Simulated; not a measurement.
# Na6Yb: what a guessed cell relaxes into, part 2 of 3

Aim: relax a trial structure of Na6Yb and see where it ends.

DFT PBE, scalar-relativistic, plane waves, PAW. Earlier steps stand in the parts before.

**3. A loose first relaxation**

input.yaml: that of step 2 with these lines changed.

```diff
@@ -26 +26,6 @@
   eigenvalues: true
+relax:
+  adjacent_minimum: "off"
+  f_tol: 0.04
+  max_steps: 70
+  cell: { stress_tol: 0.4 }
```

Launch:

```bash
> dft run input.yaml --threads 1 --pin off --max-ram 2048MiB --backend cpu --events-out ev --progress --plain --runs-dir out
```

The program printed:

```text
Warning: RAYON_NUM_THREADS=1 ignored (pool sized by the plan → 1); use --threads N
Engine: dft, aarch64-unknown-linux-gnu
Pseudopotentials: kind: paw
Pseudopotential: Na, paw, valence charge 9, recommended cutoff 420 eV (normal), Na.paw
Pseudopotential: Yb, paw, valence charge 24, recommended cutoff 420 eV (normal), Yb.paw
Functional definition: PBE
  parameter kappa = 0.804
  parameter beta = 0.06672455060314922
  exchange = pbe_x(kappa = kappa, mu = beta*pi^2/3)
  correlation = pbe_c(beta = beta)
Crystal: 7 atoms, lattice volume = 145.308 Å³
Basis set: ecut = 420 eV, 2897 PW (Γ), exchange–correlation on 72×72×72 points (8 copies of the dense FFT grid, shifted against one another)
Bands: 47, of which v1, the nominal top of the filled ones, is band 39 counted from 1 (38 counted from 0)
Symmetry: 48 space group operations
Space group: Pm-3m (ITA 221), of the structure as read, at distance tolerance 5.3e-5 Å
k-points: 10 of 64
Non-local potential: Na, projectors of the file, l = 0: 3, l = 1: 2, l = 2: 1
Non-local potential: Yb, projectors of the file, l = 0: 3, l = 1: 2, l = 2: 2, l = 3: 3
PAW form: soft (Blöchl's): semilocal exchange-correlation on the pseudo side does not see the compensation charge
PAW one-centre angular grid: Na, 110 points (default); XC on 64 Gauss nodes
PAW one-centre angular grid: Yb, 590 points (default); XC on 64 Gauss nodes
Initial density: superposition of atomic densities (neutral atoms: chi_scale 0, normalization atom), corrected by the library's trained network
Initial wavefunctions: pseudopotential atomic-orbital guess
Functional: x = pbe(κ = 0.804, μ = 0.2195149727645171), c = pbe(β = 0.06672455060314922)
SCF iter   1: F=—  HF=-22698.950014 eV  |F-HF|=—  |Δ(HF+E_count)|=         —  Δρ=1.32e-2  dr2=7.74e-1  ethr=1.77e-3  ⟨swp⟩=7.8  Hψ=2004  notcnv=0
preconditioner: auto → Resta (q_TF=auto, 2.460 Å⁻¹)  ε∞=21.1  [insulator: Δε(μ)=0.233 eV  Ē_g=3.225 eV  σ=0.100 eV  W_gap=0.60  n_scr=32 (ndim 8)  ℏωp=14.4 eV  f_vac=0.000  D(μ)=1.63/eV (n_scr^D=6)  ε∞_Penn≈21.1]
SCF iter   2: F=—  HF=-22698.811397 eV  |F-HF|=—  |Δ(HF+E_count)|=   1.39e-1  Δρ=7.12e-3  dr2=3.01e-1  ethr=9.93e-4  ⟨swp⟩=2.0  Hψ=598  notcnv=0  defer=13
SCF iter   3: F=—  HF=-22698.727613 eV  |F-HF|=—  |Δ(HF+E_count)|=   8.38e-2  Δρ=2.87e-3  dr2=3.45e-2  ethr=3.85e-4  ⟨swp⟩=2.0  Hψ=624  notcnv=0  defer=13
SCF iter   4: F=—  HF=-22698.720755 eV  |F-HF|=—  |Δ(HF+E_count)|=   6.86e-3  Δρ=4.29e-3  dr2=2.71e-2  ethr=4.42e-5  ⟨swp⟩=2.1  Hψ=574  notcnv=0  defer=16
SCF iter   5: F=—  HF=-22698.720066 eV  |F-HF|=—  |Δ(HF+E_count)|=   6.89e-4  Δρ=3.17e-3  dr2=1.26e-2  ethr=3.48e-5  ⟨swp⟩=2.0  Hψ=706  notcnv=0  defer=16
SCF iter   6: F=—  HF=-22698.718799 eV  |F-HF|=—  |Δ(HF+E_count)|=   1.27e-3  Δρ=2.18e-3  dr2=6.91e-3  ethr=1.62e-5  ⟨swp⟩=1.3  Hψ=549  notcnv=0  defer=16
SCF iter   7: F=—  HF=-22698.718296 eV  |F-HF|=—  |Δ(HF+E_count)|=   5.03e-4  Δρ=3.75e-4  dr2=2.08e-4  ethr=8.86e-6  ⟨swp⟩=1.2  Hψ=457  notcnv=0  defer=16
SCF iter   8: F=—  HF=-22698.718271 eV  |F-HF|=—  |Δ(HF+E_count)|=   2.44e-5  Δρ=7.77e-5  dr2=9.75e-6  ethr=2.67e-7  ⟨swp⟩=2.5  Hψ=721  notcnv=0  defer=16
SCF iter   9: F=—  HF=-22698.717682 eV  |F-HF|=—  |Δ(HF+E_count)|=   5.90e-4  Δρ=3.69e-5  dr2=2.12e-6  ethr=1.25e-8  ⟨swp⟩=2.0  Hψ=846  notcnv=0  defer=16
SCF iter  10: F=—  HF=-22698.717682 eV  |F-HF|=—  |Δ(HF+E_count)|=   5.29e-9  Δρ=1.50e-5  dr2=3.57e-7  ethr=2.72e-9  ⟨swp⟩=1.0  Hψ=454  notcnv=0  defer=16
SCF iter  11: F=-22698.717682 eV  HF=-22698.717682 eV  |F-HF|=1.83e-8  |Δ(HF+E_count)|=   2.97e-8  Δρ=2.84e-6  dr2=1.31e-8  ethr=1.28e-10  ⟨swp⟩=10.4  Hψ=1801  notcnv=0
SCF 1 converged in 11 iterations: F = -22698.717682 eV  dr2 = 1.31e-8
relax step   1: F+E_penalty+E_count = -22698.71768164 eV  Δ(F+E_penalty+E_count) = +0.000e0 eV  max|allowed force component| = 4.691e0 eV/Å  Δτ_max = 0.0000 Å  P = +27.423 GPa  Ω = 145.308 Å³  (11 SCF iters, dr2 threshold 1.00e-7 eV, accepted)
Crystal: 7 atoms, lattice volume = 166.295 Å³
Basis set: ecut = 420 eV, 3239 PW (Γ), exchange–correlation on 72×72×72 points (8 copies of the dense FFT grid, shifted against one another)
Initial density: handed on by an earlier stage of this run
Initial wavefunctions: those handed on with the density
iter 1 solved again at ethr=2.29e-4 eV; its pass at ethr=3.10e-3 eV (dr2=1.79e-1 eV) is discarded
SCF iter   1: F=—  HF=-22702.061614 eV  |F-HF|=—  |Δ(HF+E_count)|=         —  Δρ=6.15e-3  dr2=1.75e-1  ethr=2.29e-4  ⟨swp⟩=2.0  Hψ=2872  notcnv=0
preconditioner: auto → Resta (q_TF=auto, 2.405 Å⁻¹)  ε∞=22.0  [insulator: Δε(μ)=0.172 eV  Ē_g=2.949 eV  σ=0.100 eV  W_gap=0.77  n_scr=32 (ndim 8)  ℏωp=13.5 eV  f_vac=0.000  D(μ)=2.20/eV (n_scr^D=6)  ε∞_Penn≈22.0]
SCF iter   2: F=—  HF=-22702.030314 eV  |F-HF|=—  |Δ(HF+E_count)|=   3.13e-2  Δρ=3.54e-3  dr2=8.65e-2  ethr=2.25e-4  ⟨swp⟩=1.3  Hψ=485  notcnv=0
SCF iter   3: F=—  HF=-22702.010612 eV  |F-HF|=—  |Δ(HF+E_count)|=   1.97e-2  Δρ=1.03e-3  dr2=2.37e-3  ethr=1.11e-4  ⟨swp⟩=2.2  Hψ=667  notcnv=0
SCF iter   4: F=—  HF=-22702.011048 eV  |F-HF|=—  |Δ(HF+E_count)|=   4.36e-4  Δρ=5.47e-4  dr2=5.84e-4  ethr=3.04e-6  ⟨swp⟩=2.1  Hψ=887  notcnv=0
SCF iter   5: F=—  HF=-22702.010953 eV  |F-HF|=—  |Δ(HF+E_count)|=   9.52e-5  Δρ=2.95e-4  dr2=1.80e-4  ethr=7.49e-7  ⟨swp⟩=2.0  Hψ=801  notcnv=0
SCF iter   6: F=—  HF=-22702.010721 eV  |F-HF|=—  |Δ(HF+E_count)|=   2.32e-4  Δρ=1.59e-4  dr2=2.96e-5  ethr=2.31e-7  ⟨swp⟩=2.4  Hψ=861  notcnv=0
SCF iter   7: F=—  HF=-22702.010707 eV  |F-HF|=—  |Δ(HF+E_count)|=   1.40e-5  Δρ=5.68e-5  dr2=5.73e-6  ethr=3.79e-8  ⟨swp⟩=3.0  Hψ=1032  notcnv=0
SCF iter   8: F=-22702.010706 eV  HF=-22702.010706 eV  |F-HF|=1.58e-7  |Δ(HF+E_count)|=   1.50e-6  Δρ=1.23e-5  dr2=3.81e-7  ethr=8.97e-10  ⟨swp⟩=8.2  Hψ=3099  notcnv=0
SCF 2 converged in 8 iterations: F = -22702.010706 eV  dr2 = 3.81e-7
relax step   2: F+E_penalty+E_count = -22702.01070573 eV  Δ(F+E_penalty+E_count) = -3.293e0 eV  max|allowed force component| = 3.589e0 eV/Å  Δτ_max = 0.0124 Å  P = +18.734 GPa  Ω = 166.295 Å³  energy of the carried Pulay correction = -3.011e-3 eV  (8 SCF iters, dr2 threshold 7.00e-7 eV, accepted)
Crystal: 7 atoms, lattice volume = 190.948 Å³
Basis set: ecut = 420 eV, 3743 PW (Γ), exchange–correlation on 72×72×72 points (8 copies of the dense FFT grid, shifted against one another)
iter 1 solved again at ethr=6.56e-5 eV; its pass at ethr=3.10e-3 eV (dr2=5.11e-2 eV) is discarded
SCF iter   1: F=—  HF=-22705.634621 eV  |F-HF|=—  |Δ(HF+E_count)|=         —  Δρ=4.39e-3  dr2=5.15e-2  ethr=6.56e-5  ⟨swp⟩=2.3  Hψ=3243  notcnv=0
preconditioner: auto → Resta (q_TF=auto, 2.350 Å⁻¹)  ε∞=21.8  [insulator: Δε(μ)=0.255 eV  Ē_g=2.762 eV  σ=0.100 eV  W_gap=0.88  n_scr=32 (ndim 8)  ℏωp=12.6 eV  f_vac=0.000  D(μ)=2.04/eV (n_scr^D=6)  ε∞_Penn≈21.8]
SCF iter   2: F=—  HF=-22705.624261 eV  |F-HF|=—  |Δ(HF+E_count)|=   1.04e-2  Δρ=2.67e-3  dr2=2.53e-2  ethr=6.56e-5  ⟨swp⟩=2.1  Hψ=577  notcnv=0
SCF iter   3: F=—  HF=-22705.619987 eV  |F-HF|=—  |Δ(HF+E_count)|=   4.27e-3  Δρ=1.07e-3  dr2=1.97e-3  ethr=3.24e-5  ⟨swp⟩=2.3  Hψ=801  notcnv=0
SCF iter   4: F=—  HF=-22705.619726 eV  |F-HF|=—  |Δ(HF+E_count)|=   2.61e-4  Δρ=4.41e-4  dr2=4.25e-4  ethr=2.53e-6  ⟨swp⟩=2.7  Hψ=1004  notcnv=0
SCF iter   5: F=—  HF=-22705.618740 eV  |F-HF|=—  |Δ(HF+E_count)|=   9.87e-4  Δρ=2.01e-4  dr2=1.05e-4  ethr=5.44e-7  ⟨swp⟩=2.6  Hψ=927  notcnv=0
SCF iter   6: F=—  HF=-22705.618735 eV  |F-HF|=—  |Δ(HF+E_count)|=   4.31e-6  Δρ=8.40e-5  dr2=9.35e-6  ethr=1.35e-7  ⟨swp⟩=2.0  Hψ=695  notcnv=0
SCF iter   7: F=—  HF=-22705.618733 eV  |F-HF|=—  |Δ(HF+E_count)|=   2.70e-6  Δρ=2.97e-5  dr2=9.01e-7  ethr=1.20e-8  ⟨swp⟩=2.7  Hψ=943  notcnv=0
SCF iter   8: F=-22705.618732 eV  HF=-22705.618732 eV  |F-HF|=3.89e-7  |Δ(HF+E_count)|=   4.06e-7  Δρ=1.39e-5  dr2=2.65e-7  ethr=8.97e-10  ⟨swp⟩=9.1  Hψ=2484  notcnv=0
SCF 3 converged in 8 iterations: F = -22705.618732 eV  dr2 = 2.65e-7
relax step   3: F+E_penalty+E_count = -22705.61873177 eV  Δ(F+E_penalty+E_count) = -3.608e0 eV  max|allowed force component| = 8.741e-1 eV/Å  Δτ_max = 0.1018 Å  P = +10.690 GPa  Ω = 190.948 Å³  energy of the carried Pulay correction = -6.072e-3 eV  (8 SCF iters, dr2 threshold 7.00e-7 eV, accepted)
[... from here on, the SCF cycles and remarks between the steps are left out ...]
relax step   4: F+E_penalty+E_count = -22707.07132767 eV  Δ(F+E_penalty+E_count) = -1.453e0 eV  max|allowed force component| = 8.206e-2 eV/Å  Δτ_max = 0.0299 Å  P = +5.918 GPa  Ω = 217.638 Å³  energy of the carried Pulay correction = -8.927e-3 eV  (8 SCF iters, dr2 threshold 7.00e-7 eV, accepted)
relax step   5: F+E_penalty+E_count = -22707.75153624 eV  Δ(F+E_penalty+E_count) = -6.802e-1 eV  max|allowed force component| = 1.447e-1 eV/Å  Δτ_max = 0.0044 Å  P = +1.634 GPa  Ω = 246.639 Å³  energy of the carried Pulay correction = -1.160e-2 eV  (8 SCF iters, dr2 threshold 7.00e-7 eV, accepted)
relax step   6: F+E_penalty+E_count = -22707.80924410 eV  Δ(F+E_penalty+E_count) = -5.771e-2 eV  max|allowed force component| = 9.576e-2 eV/Å  Δτ_max = 0.0083 Å  P = -0.442 GPa  Ω = 260.211 Å³  energy of the carried Pulay correction = -1.273e-2 eV  (7 SCF iters, dr2 threshold 7.00e-7 eV, accepted)
relax step   7: F+E_penalty+E_count = -22707.81476758 eV  Δ(F+E_penalty+E_count) = -5.523e-3 eV  max|allowed force component| = 3.328e-2 eV/Å  Δτ_max = 0.0037 Å  P = +0.010 GPa  Ω = 257.557 Å³  energy of the carried Pulay correction = -1.251e-2 eV  (6 SCF iters, dr2 threshold 5.73e-7 eV, accepted)
relax step   8: F+E_penalty+E_count = -22708.44305702 eV  Δ(F+E_penalty+E_count) = -6.283e-1 eV  max|allowed force component| = 3.131e-2 eV/Å  Δτ_max = 0.0000 Å  P = +3.707 GPa  Ω = 257.557 Å³  stress off target by 3.71e0 GPa  SCF on the basis re-selected at this cell (its energy is not comparable with the rows above)  (14 SCF iters)
relax step   9: F+E_penalty+E_count = -22708.92475053 eV  Δ(F+E_penalty+E_count) = -4.817e-1 eV  max|allowed force component| = 4.815e-2 eV/Å  Δτ_max = 0.0161 Å  P = +2.656 GPa  Ω = 282.293 Å³  energy of the carried Pulay correction = -3.234e-3 eV  (8 SCF iters, dr2 threshold 7.00e-7 eV, accepted)
relax step  10: F+E_penalty+E_count = -22709.36472802 eV  Δ(F+E_penalty+E_count) = -4.400e-1 eV  max|allowed force component| = 6.545e-3 eV/Å  Δτ_max = 0.0076 Å  P = +1.576 GPa  Ω = 316.707 Å³  energy of the carried Pulay correction = -9.976e-3 eV  (8 SCF iters, dr2 threshold 7.00e-7 eV, accepted)
relax step  11: F+E_penalty+E_count = -22709.62303499 eV  Δ(F+E_penalty+E_count) = -2.583e-1 eV  max|allowed force component| = 2.324e-2 eV/Å  Δτ_max = 0.0151 Å  P = +0.750 GPa  Ω = 353.792 Å³  energy of the carried Pulay correction = -1.628e-2 eV  (7 SCF iters, dr2 threshold 7.00e-7 eV, accepted)
relax step  12: F+E_penalty+E_count = -22709.69781637 eV  Δ(F+E_penalty+E_count) = -7.478e-2 eV  max|allowed force component| = 5.563e-3 eV/Å  Δτ_max = 0.0094 Å  P = -0.119 GPa  Ω = 394.495 Å³  energy of the carried Pulay correction = -2.205e-2 eV  (7 SCF iters, dr2 threshold 7.00e-7 eV, accepted)
relax step  13: F+E_penalty+E_count = -22709.83916213 eV  Δ(F+E_penalty+E_count) = -1.413e-1 eV  max|allowed force component| = 6.475e-3 eV/Å  Δτ_max = 0.0000 Å  P = +0.497 GPa  Ω = 394.495 Å³  stress off target by 4.97e-1 GPa  SCF on the basis re-selected at this cell (its energy is not comparable with the rows above)  (9 SCF iters)
relax step  14: F+E_penalty+E_count = -22709.90733651 eV  Δ(F+E_penalty+E_count) = -6.817e-2 eV  max|allowed force component| = 3.450e-3 eV/Å  Δτ_max = 0.0058 Å  P = +0.294 GPa  Ω = 423.421 Å³  energy of the carried Pulay correction = -2.447e-3 eV  (7 SCF iters, dr2 threshold 6.17e-7 eV, accepted)
relax step  15: F+E_penalty+E_count = -22709.94570864 eV  Δ(F+E_penalty+E_count) = -3.837e-2 eV  max|allowed force component| = 4.199e-2 eV/Å  Δτ_max = 0.0176 Å  P = +0.052 GPa  Ω = 468.272 Å³  energy of the carried Pulay correction = -8.342e-3 eV  (10 SCF iters, accepted)
relax step  16: F+E_penalty+E_count = -22709.94703015 eV  Δ(F+E_penalty+E_count) = -1.322e-3 eV  max|allowed force component| = 3.365e-3 eV/Å  Δτ_max = 0.0066 Å  P = +0.001 GPa  Ω = 475.419 Å³  energy of the carried Pulay correction = -9.317e-3 eV  (7 SCF iters, dr2 threshold 1.10e-7 eV, accepted)
Basis set: ecut = 420 eV, 9315 PW (Γ), exchange–correlation on 108×108×108 points (8 copies of the dense FFT grid, shifted against one another)
iter 1 solved again at ethr=5.00e-7 eV; its pass at ethr=3.10e-3 eV (dr2=3.90e-4 eV) is discarded
SCF iter   1: F=—  HF=-22709.901554 eV  |F-HF|=—  |Δ(HF+E_count)|=         —  Δρ=4.56e-4  dr2=4.47e-4  ethr=5.00e-7  ⟨swp⟩=3.6  Hψ=3193  notcnv=0
preconditioner: auto → LDOS  [insulator: Δε(μ)=0.187 eV  Ē_g=1.936 eV  σ=0.100 eV  W_gap=0.58  n_scr=80 (ndim 8)  ℏωp=8.0 eV  f_vac=0.151  D(μ)=3.34/eV (n_scr^D=6)  ε∞_Penn≈18.0  β→1.0]
SCF iter   2: F=—  HF=-22709.955276 eV  |F-HF|=—  |Δ(HF+E_count)|=   5.37e-2  Δρ=3.23e-4  dr2=6.52e-4  ethr=5.00e-7  ⟨swp⟩=3.0  Hψ=867  notcnv=0
SCF iter   3: F=—  HF=-22709.954559 eV  |F-HF|=—  |Δ(HF+E_count)|=   7.17e-4  Δρ=1.60e-4  dr2=1.89e-4  ethr=5.00e-7  ⟨swp⟩=2.0  Hψ=804  notcnv=0
SCF iter   4: F=—  HF=-22709.954208 eV  |F-HF|=—  |Δ(HF+E_count)|=   3.51e-4  Δρ=7.77e-5  dr2=5.42e-5  ethr=2.42e-7  ⟨swp⟩=2.0  Hψ=608  notcnv=0
SCF iter   5: F=—  HF=-22709.955076 eV  |F-HF|=—  |Δ(HF+E_count)|=   8.68e-4  Δρ=2.07e-5  dr2=2.88e-6  ethr=6.95e-8  ⟨swp⟩=2.3  Hψ=589  notcnv=0
SCF iter   6: F=—  HF=-22709.955243 eV  |F-HF|=—  |Δ(HF+E_count)|=   1.67e-4  Δρ=6.09e-6  dr2=1.20e-7  ethr=3.70e-9  ⟨swp⟩=2.0  Hψ=797  notcnv=0
SCF iter   7: F=—  HF=-22709.955246 eV  |F-HF|=—  |Δ(HF+E_count)|=   2.37e-6  Δρ=3.31e-6  dr2=1.30e-7  ethr=1.54e-10  ⟨swp⟩=2.2  Hψ=778  notcnv=0
SCF iter   8: F=—  HF=-22709.955246 eV  |F-HF|=—  |Δ(HF+E_count)|=   4.49e-7  Δρ=7.27e-7  dr2=5.41e-9  ethr=1.54e-10  ⟨swp⟩=2.0  Hψ=537  notcnv=0
SCF iter   9: F=-22709.955246 eV  HF=-22709.955246 eV  |F-HF|=1.38e-10  |Δ(HF+E_count)|=   2.47e-8  Δρ=1.30e-7  dr2=2.69e-10  ethr=5.74e-12  ⟨swp⟩=8.1  Hψ=1749  notcnv=0
SCF 17 converged in 9 iterations: F = -22709.955246 eV  dr2 = 2.69e-10
relax step  17: F+E_penalty+E_count = -22709.95524602 eV  Δ(F+E_penalty+E_count) = -8.216e-3 eV  max|allowed force component| = 3.432e-3 eV/Å  Δτ_max = 0.0000 Å  P = +0.012 GPa  Ω = 475.419 Å³  stress off target by 1.16e-2 GPa  SCF on the basis re-selected at this cell (its energy is not comparable with the rows above)  (9 SCF iters)
basis re-selected at this cell: Δ(F+E_penalty+E_count) = -8.216e-3 eV, ΔP = +0.010 GPa vs the last step (what re-selecting the basis moved, of the pressure what is left beyond the Pulay correction that the steps carried, after the strain that the cell walked since its last selection, with what the two solves' SCF thresholds leave and, on support functions, any second-order correction that the steps lacked; it is no measure of the basis error at this ecutwfc). The dense FFT grid was sized anew with the basis: this SCF ran on 54×54×54 points, the steps before it on 50×50×50, so part of this shift can come from that change (see relax.cell in the input reference). This SCF's stress stands 1.16e-2 GPa from its target on what of the cell is left free (relax.cell.stress_tol is 4.00e-1 GPa) and its largest allowed force component is 3.43e-3 eV/Å (relax.f_tol is 4.00e-2 eV/Å): within both
SCF converged after 9 iterations
Free energy (F): -22709.955246 eV
Harris-Foulkes:  -22709.955246 eV  (|F-HF|=1.38e-10)
Internal energy: -22709.938563 eV  (E = F + TS)
E sigma→0 (E₀):  -22709.946905 eV
Entropy (-TS):   -0.016683 eV (-2.383 meV/atom)
Fermi energy:    0.449414 eV
--- Per-component energies (eV) ---
  E_band       = -1782.916428
  E_kinetic    = 1061.308618
  E_local      = -18752.900442  (includes V_loc(G=0)·N_el)
  E_nonlocal   = 1263.411122
  E_hartree    = 7637.700922
  E_xc         = -384.502475
  E_vxc        = -487.193115  (∫ρ·V_xc dr)
  E_paw        = -8945.375976  (= ΣΔE_a)
  E_vpaw       = -142.944025  (= ΣTr[D̂ρ^β])
  E_aug_tail   = -0.000189  (compensation charges beyond the density's cutoff)
  E_ewald      = -4589.580144
  E_smearing   = -0.016683  (= −TS)
  E_closure    = 0.000000  (closes the sum)
  Σ components = -22709.955246   (vs F -22709.955246, Δ=0.00e0)
--- Forces (eV/Å), atoms counted from 1 ---
  atom   1  Na     0.00343235     0.00000000     0.00000000
  atom   2  Na    -0.00000000     0.00343235    -0.00000000
  atom   3  Na    -0.00343235    -0.00000000    -0.00000000
  atom   4  Na     0.00000000    -0.00343235     0.00000000
  atom   5  Na    -0.00000000     0.00000000     0.00343235
  atom   6  Na     0.00000000    -0.00000000    -0.00343235
  atom   7  Yb     0.00000000    -0.00000000    -0.00000000
  max |Σ_I F_I| component: 3.47e-18 eV/Å
--- Stress (GPa, compression-positive) ---
        0.011596      -0.000000      -0.000000
       -0.000000       0.011596      -0.000000
       -0.000000      -0.000000       0.011596
  P = ⅓ Tr σ = 0.0116 GPa (0.116 kbar)
--- Band table (eV; the first three rows and the last of 10) ---
  k-point 0: bands = ["-52.9712", "-52.9675", "-52.9675", "-52.9635", "-52.9635", "-52.9635", "-51.6601", "-24.9639", "-24.9223", "-24.9223", "-24.8983", "-24.8983", "-24.8983", "-24.8934", "-24.8934", "-24.8934", "-24.8854", "-24.8854", "-24.8854", "-24.8666", "-24.8666", "-24.8666", "-24.8582", "-24.8582", "-24.8582", "-24.1775", "-24.1775", "-24.1775", "-2.1201", "-0.3449", "0.1627", "0.1627", "0.1627", "0.1634", "0.1634", "0.1634", "0.1635", "0.6198", "0.6198", "0.6198", "0.7211", "0.7211", "1.9559", "2.4219", "2.4219", "2.4219", "2.8081"]
  k-point 1: bands = ["-52.9708", "-52.9681", "-52.9675", "-52.9635", "-52.9635", "-52.9633", "-51.6601", "-24.9603", "-24.9310", "-24.9223", "-24.8982", "-24.8982", "-24.8949", "-24.8949", "-24.8934", "-24.8915", "-24.8854", "-24.8830", "-24.8830", "-24.8681", "-24.8681", "-24.8666", "-24.8599", "-24.8577", "-24.8577", "-24.1775", "-24.1775", "-24.1775", "-1.9872", "-0.7250", "0.1626", "0.1633", "0.1633", "0.1634", "0.1637", "0.1637", "0.1639", "0.2726", "0.7222", "0.7222", "0.8210", "1.4164", "1.8697", "1.9914", "1.9914", "2.2609", "2.5095"]
  k-point 2: bands = ["-52.9704", "-52.9687", "-52.9675", "-52.9635", "-52.9635", "-52.9631", "-51.6601", "-24.9544", "-24.9404", "-24.9223", "-24.8981", "-24.8981", "-24.8960", "-24.8960", "-24.8934", "-24.8859", "-24.8854", "-24.8807", "-24.8807", "-24.8700", "-24.8700", "-24.8666", "-24.8620", "-24.8572", "-24.8572", "-24.1775", "-24.1775", "-24.1775", "-1.7521", "-1.1854", "0.1619", "0.1633", "0.1635", "0.1635", "0.1639", "0.1643", "0.1643", "0.4705", "0.8783", "0.8783", "0.9458", "0.9632", "1.6229", "1.6229", "1.8824", "2.6364", "2.7605"]
  k-point 9: bands = ["-52.9687", "-52.9687", "-52.9687", "-52.9659", "-52.9623", "-52.9623", "-51.6601", "-24.9398", "-24.9398", "-24.9398", "-24.9015", "-24.9015", "-24.9015", "-24.8945", "-24.8784", "-24.8784", "-24.8784", "-24.8774", "-24.8774", "-24.8774", "-24.8746", "-24.8746", "-24.8746", "-24.8524", "-24.8524", "-24.1775", "-24.1775", "-24.1775", "-1.1934", "-0.4537", "-0.2877", "-0.2877", "-0.2877", "0.1639", "0.1639", "0.1639", "0.1640", "0.1640", "0.1640", "0.1640", "0.7472", "0.7472", "0.7472", "2.9412", "2.9412", "3.0254", "3.0254"]
--- Relaxed structure (14 steps of the walk, 14 accepted, 3 SCFs on fresh bases) ---
  F+E_penalty+E_count = -22709.95524602 eV   max|allowed force component| = 3.432e-3 eV/Å   (the final SCF, on the basis selected at the relaxed cell)
  cell:  # Å, volume = 475.4187 Å³
    - [7.804745571058078, 8.634585917336109e-33, -1.604941620322697e-33]
    - [3.354327986474436e-33, 7.804745571058078, 1.5407439555097887e-33]
    - [-4.686429531342274e-33, 2.0543252740130515e-33, 7.8047455710580795]
  atoms:
    - { symbol: Na, position: [0.19338216815743928, 0.49999999999999994, 0.49999999999999994] }
    - { symbol: Na, position: [0.49999999999999994, 0.19338216815743928, 0.49999999999999994] }
    - { symbol: Na, position: [0.8066178318425606, 0.49999999999999994, 0.49999999999999994] }
    - { symbol: Na, position: [0.49999999999999994, 0.8066178318425606, 0.49999999999999994] }
    - { symbol: Na, position: [0.49999999999999994, 0.49999999999999994, 0.19338216815743925] }
    - { symbol: Na, position: [0.49999999999999994, 0.49999999999999994, 0.8066178318425606] }
    - { symbol: Yb, position: [-7.188508033981239e-19, -4.1245537899892423e-19, -1.0370306671972954e-18] }
```

Wall time 3 min (1 thread of Arm Neoverse V1, shared host); peak memory 0.63 GiB.

The steps of the relaxation:

| step | E - E(step 1) (eV/cell) | largest force component (eV/Å) | pressure (GPa) | volume (Å³) |
| --- | --- | --- | --- | --- |
| 1 | 0.0000 | 4.6909 | 27.42 | 145.31 |
| 2 | -3.2930 | 3.5894 | 18.73 | 166.30 |
| 3 | -6.9011 | 0.8741 | 10.69 | 190.95 |
| 4 | -8.3536 | 0.0821 | 5.92 | 217.64 |
| 5 | -9.0339 | 0.1447 | 1.63 | 246.64 |
| 6 | -9.0916 | 0.0958 | -0.44 | 260.21 |
| 7 | -9.0971 | 0.0333 | 0.01 | 257.56 |
| 8 | -9.7254 | 0.0313 | 3.71 | 257.56 |
| 9 | -10.2071 | 0.0481 | 2.66 | 282.29 |
| 10 | -10.6470 | 0.0065 | 1.58 | 316.71 |
| 11 | -10.9054 | 0.0232 | 0.75 | 353.79 |
| 12 | -10.9801 | 0.0056 | -0.12 | 394.50 |
| 13 | -11.1215 | 0.0065 | 0.50 | 394.50 |
| 14 | -11.1897 | 0.0034 | 0.29 | 423.42 |
| 15 | -11.2280 | 0.0420 | 0.05 | 468.27 |
| 16 | -11.2293 | 0.0034 | 0.00 | 475.42 |
| 17 | -11.2376 | 0.0034 | 0.01 | 475.42 |

Step 1 is the start. Steps 8, 13, 17 each repeat the geometry before them on a plane-wave basis chosen anew, so the energy can jump there without any move.

|  | before | after | change |
| --- | --- | --- | --- |
| a (Å) | 5.257 | 7.805 | +48.5 % |
| b (Å) | 5.257 | 7.805 | +48.5 % |
| c (Å) | 5.257 | 7.805 | +48.5 % |
| volume (Å³/atom) | 20.76 | 67.92 | +227.2 % |
| shortest distance (Å) | 2.177 | 3.019 | +38.7 % |
| space group (0.01 Å) | Pm-3m | Pm-3m | same |

The run keeps the 48 symmetry operations of the start, so it could not have lowered the symmetry.

(Part 2 of 3 ends here.)
